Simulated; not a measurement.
# CsI: a single-point run

Aim: a sound single-point run of CsI. The structure is shown as the input types it. The cell is built on a prototype (h-MgO type) and needn't be the phase found in nature.

Method: density functional or hybrid calculation with the settings of its input, plane waves (as first typed).

**1. The structure to begin with**

Symmetry: P6_3/mmc, No. 194, hexagonal system. Conventional cell: a = 6.635 Å, b = 6.635 Å, c = 7.731 Å, α = 90.00°, β = 90.00°, γ = 120.00°. Cs (site symmetry -6m2) is surrounded by 5 I at 3.83 to 3.87 Å. I (site symmetry -6m2) has 5 Cs at 3.83 to 3.87 Å as nearest neighbours.

As a file:

```cif
data_structure
_symmetry_space_group_name_H-M 'P 1'
_symmetry_Int_Tables_number 1
_cell_length_a 6.6353
_cell_length_b 6.6353
_cell_length_c 7.7314
_cell_angle_alpha 90.000
_cell_angle_beta 90.000
_cell_angle_gamma 120.000
_cell_volume 294.79
loop_
_atom_site_label
_atom_site_type_symbol
_atom_site_fract_x
_atom_site_fract_y
_atom_site_fract_z
_atom_site_occupancy
Cs1 Cs 0.33333 0.66667 0.25000 1
Cs2 Cs 0.66667 0.33333 0.75000 1
I1 I 0.66667 0.33333 0.25000 1
I2 I 0.33333 0.66667 0.75000 1
```

**2. Running it**

Contents of input.yaml:

```yaml
crystal:
  lattice:
    - [6.6352541362, 0.0, 0.0]
    - [-3.3176270681, 5.7462986425, 0.0]
    - [0.0, 0.0, 7.7314368001]
  atoms:
    - { symbol: Cs, position: [0.3333333333, 0.6666666667, 0.25] }
    - { symbol: Cs, position: [0.6666666667, 0.3333333333, 0.75] }
    - { symbol: I, position: [0.6666666667, 0.3333333333, 0.25] }
    - { symbol: I, position: [0.3333333333, 0.6666666667, 0.75] }
kpoints:
  mp_grid: { grid: [6, 6, 2] }
hamiltonian:
  xc: pbe
scf:
  occupations: { method: fixed }
  n_extra_bands: 5
  mixing: { beta: 0.005 }
  max_iter: 87
output:
  forces: true
  stress: true
  eigenvalues: true
```

Command:

```sh
dft run input.yaml --threads 4 --pin off --max-ram 3686MiB --backend cpu --events-out ev --progress --plain --runs-dir out
```

What happens when this is run?

The run converged and reported no error. Convergence says nothing about whether the input makes sense.

In the input, scf.mixing.beta is 0.005. What could go wrong: mixing too weak. Here it converged all the same; such a setting changes the road, not the converged state.

The test: delete scf.mixing.beta (the default then holds).

The run behind this (4 atoms in its input) took 38 s of wall time on 4 threads (processor not recorded). The program was a development build.
